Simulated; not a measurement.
**AlH2Br (SMILES [AlH2][Br]) at 6 levels**

Wanted: a comparison of 6 runs (UB3LYP/STO-3G, UPBE/STO-3G, UPBE0/STO-3G, MP2/STO-3G, BCCD(T)/STO-3G, UCCSD(T)/STO-3G) of AlH2Br. 

The results are computed with an electronic-structure code.

58 further runs of the same task are left out: 7 that didn't finish, 51 set aside as unsound or not needed.

### 1 The structure to begin with

AlH2Br has 4 atoms, charge 0, and is taken as a singlet. SMILES: `[AlH2][Br]`. The Br2–Al1 distance was set to 2.821 Å, away from the relaxed value.

Bond lengths: Al1–Br2 2.821 Å, Al1–H3 1.576 Å, Al1–H4 1.576 Å. Angles: Br2–Al1–H3 117.6°, Br2–Al1–H4 117.6°, H3–Al1–H4 124.9°.

### 2 The energy at UB3LYP/STO-3G (run 1)

File input.yaml:

```yaml
crystal:
  periodic: [false, false, false]
  atoms:
    - {symbol: Al, position_ang: [-0.606582, -0.205020, -0.407789]}
    - {symbol: Br, position_ang: [1.684900, 0.496600, 1.079700]}
    - {symbol: H, position_ang: [-1.019882, -1.725120, -0.436689]}
    - {symbol: H, position_ang: [-1.377982, 0.952380, -1.147889]}
basis:
  gaussian:
    orbitals: STO-3G
magnetization:
  spin_polarized: true
  initial_magnetization: 0
accuracy: high
hamiltonian:
  xc: {name: B3LYP}
```

Run with:

```console
$ dft run input.yaml --threads 1 --pin off --max-ram 2610MiB --events-out events.jsonl --progress --plain --runs-dir runs
```

Log:

```text
Warning: RAYON_NUM_THREADS=1 ignored (pool sized by the plan → 1); use --threads N
Functional definition: B3LYP
  name "B3LYP"
  parameter a0 = 0.2
  parameter ax = 0.72
  parameter ac = 0.81
  exchange = (1 - a0 - ax)*slater_x + ax*b88_x + a0*exact_x
  correlation = (1 - ac)*vwn_rpa_c + ac*lyp_c
393 factors; integrals over basis functions are off by at most 1.2e-8 eV
mean field evaluation 1: about -75826.4255 eV, gradient 1.6e1 eV
mean field evaluation 2: about -75804.2735 eV, gradient 5.4e1 eV
mean field evaluation 4: about -75829.3720 eV, gradient 1.4e0 eV
mean field evaluation 8: about -75829.3655 eV, gradient 1.0e-3 eV
mean field evaluation 16: about -75829.3655 eV, gradient 1.6e-8 eV
mean field -75829.36547469 eV, -2786.6777822050 hartree, gradient 1.7e-8 eV, S^2 0.000000; 0 other end points of the search recorded, 0 dependent functions left out
reference -75829.36550270 eV, -2786.6777832344 hartree; 25, 25 occupied and 4, 4 virtual orbitals, 393 factors
Total energy: -75829.36550270 eV, -2786.6777832344 hartree
```

Wall time 2.3 s (1 thread of Arm Neoverse V1, shared host); peak memory 0.14 GiB.

### 3 The energy at UPBE/STO-3G (run 2)

File run.yaml:

```yaml
basis:
  gaussian:
    orbitals: STO-3G
crystal:
  periodic: [false, false, false]
  atoms:
    - {symbol: Al, position_ang: [-0.606582, -0.205020, -0.407789]}
    - {symbol: Br, position_ang: [1.684900, 0.496600, 1.079700]}
    - {symbol: H, position_ang: [-1.019882, -1.725120, -0.436689]}
    - {symbol: H, position_ang: [-1.377982, 0.952380, -1.147889]}
magnetization:
  spin_polarized: true
hamiltonian:
  xc: {name: PBE}
accuracy: high
```

Run with:

```console
$ dft run run.yaml --threads 1 --pin off --max-ram 2610MiB --events-out events.jsonl --progress --plain --runs-dir runs
```

Log:

```text
Warning: RAYON_NUM_THREADS=1 ignored (pool sized by the plan → 1); use --threads N
Functional definition: PBE
  name "PBE"
  parameter kappa = 0.804
  parameter beta = 0.06672455060314922
  exchange = pbe_x(kappa = kappa, mu = beta*pi^2/3)
  correlation = pbe_c(beta = beta)
393 factors; integrals over basis functions are off by at most 1.2e-8 eV
mean field evaluation 1: about -75809.7577 eV, gradient 1.9e1 eV
mean field evaluation 2: about -75749.4709 eV, gradient 6.3e1 eV
mean field evaluation 4: about -75813.2581 eV, gradient 1.7e0 eV
mean field evaluation 8: about -75813.2459 eV, gradient 5.8e-2 eV
mean field evaluation 16: about -75813.2460 eV, gradient 6.7e-7 eV
mean field -75813.24596582 eV, -2786.0854011799 hartree, gradient 2.3e-8 eV, S^2 0.000000; 0 other end points of the search recorded, 0 dependent functions left out
reference -75813.24596760 eV, -2786.0854012456 hartree; 25, 25 occupied and 4, 4 virtual orbitals, 393 factors
Total energy: -75813.24596760 eV, -2786.0854012456 hartree
```

Run time: 2.2 s. Hardware: 1 thread of Arm Neoverse V1, shared host; peak memory 0.13 GiB.

### 4 A single-point energy at UPBE0/STO-3G (run 3)

File in.yaml:

```yaml
crystal:
  periodic: [false, false, false]
  atoms:
    - {symbol: Al, position_ang: [-0.606582, -0.205020, -0.407789]}
    - {symbol: Br, position_ang: [1.684900, 0.496600, 1.079700]}
    - {symbol: H, position_ang: [-1.019882, -1.725120, -0.436689]}
    - {symbol: H, position_ang: [-1.377982, 0.952380, -1.147889]}
basis:
  gaussian:
    orbitals: STO-3G
magnetization:
  spin_polarized: true
hamiltonian:
  xc: {name: PBE0}
accuracy: high
```

Run with:

```console
$ dft run in.yaml --threads 1 --pin off --max-ram 2610MiB --events-out events.jsonl --progress --plain --runs-dir runs
```

Log:

```text
Warning: RAYON_NUM_THREADS=1 ignored (pool sized by the plan → 1); use --threads N
Functional definition: PBE0
  name "PBE0"
  parameter a = 0.25
[... 2 set-up lines as earlier in the session ...]
  exchange = (1 - a)*pbe_x(kappa = kappa, mu = beta*pi^2/3) + a*exact_x
[... 1 set-up line as earlier in the session ...]
393 factors; integrals over basis functions are off by at most 1.2e-8 eV
mean field evaluation 1: about -75817.6350 eV, gradient 1.5e1 eV
mean field evaluation 2: about -75811.2134 eV, gradient 3.2e1 eV
mean field evaluation 4: about -75820.3086 eV, gradient 8.6e-1 eV
mean field evaluation 8: about -75820.2830 eV, gradient 1.4e-3 eV
mean field -75820.28297032 eV, -2786.3440063257 hartree, gradient 7.9e-8 eV, S^2 0.000000; 0 other end points of the search recorded, 0 dependent functions left out
reference -75820.28297166 eV, -2786.3440063750 hartree; 25, 25 occupied and 4, 4 virtual orbitals, 393 factors
Total energy: -75820.28297166 eV, -2786.3440063750 hartree
```

Run time: 2.2 s. Hardware: 1 thread of Arm Neoverse V1, shared host; peak memory 0.14 GiB.

Runs 4 to 5 aren't shown in full; the table further down has their settings and results.

### 5 A single-point energy at UCCSD(T)/STO-3G (run 6)

File job.yaml:

```yaml
crystal:
  periodic: [false, false, false]
  atoms:
    - {symbol: Al, position_ang: [-0.606582, -0.205020, -0.407789]}
    - {symbol: Br, position_ang: [1.684900, 0.496600, 1.079700]}
    - {symbol: H, position_ang: [-1.019882, -1.725120, -0.436689]}
    - {symbol: H, position_ang: [-1.377982, 0.952380, -1.147889]}
basis:
  gaussian: {orbitals: STO-3G}
total_charge: 0
magnetization: {spin_polarized: true}
correlation: {method: ccsd_t, frozen_orbitals: {Al: 5, Br: 9, H: 0}}
accuracy: high
scf: {omitted_lower_state_checks: [cluster_reference, increment]}
```

Run with:

```console
$ dft run job.yaml --threads 1 --pin off --max-ram 2610MiB --events-out events.jsonl --progress --plain --runs-dir runs
```

Log:

```text
Warning: RAYON_NUM_THREADS=1 ignored (pool sized by the plan → 1); use --threads N
[... 11 lines left out ...]
14 core orbitals not correlated: weight in the atoms' cores, before any rotation towards them, 0.999 or more for the frozen orbitals, at most 0.001 for the correlated occupied ones
[... 26 lines left out ...]
Total energy: -75780.23477212 eV, -2784.8722621875 hartree
Checks for a lower state left out: cluster_reference, increment
```

Wall time 0.5 s (1 thread of Arm Neoverse V1, shared host).

### 6 Overview of the runs

```
run            level  frozen core orbitals   energy (Eh)  wall time
  1    UB3LYP/STO-3G                     –  -2786.677783      2.3 s
  2      UPBE/STO-3G                     –  -2786.085401      2.2 s
  3     UPBE0/STO-3G                     –  -2786.344006      2.2 s
  4       MP2/STO-3G                    14  -2784.852817     0.24 s
  5   BCCD(T)/STO-3G                    14  -2784.872208     0.36 s
  6  UCCSD(T)/STO-3G                    14  -2784.872262      0.5 s
```

### 7 Results

| quantity | value |
| --- | --- |
| run 6: total energy | -2784.87226 Eh |
| run 6: correlation energy (14 core orbitals frozen) | -58.1 mEh |
| run 6: (T) correction | -0.96 mEh |
| run 6: T1 diagnostic | 0.011 |

What this shows: Totals of different functionals can't be ranked against each other. In runs 1, 2, 3, 4, 5, 6 the basis is minimal, so the values are rough. All runs together took 7.8 s, the longest 2.3 s.
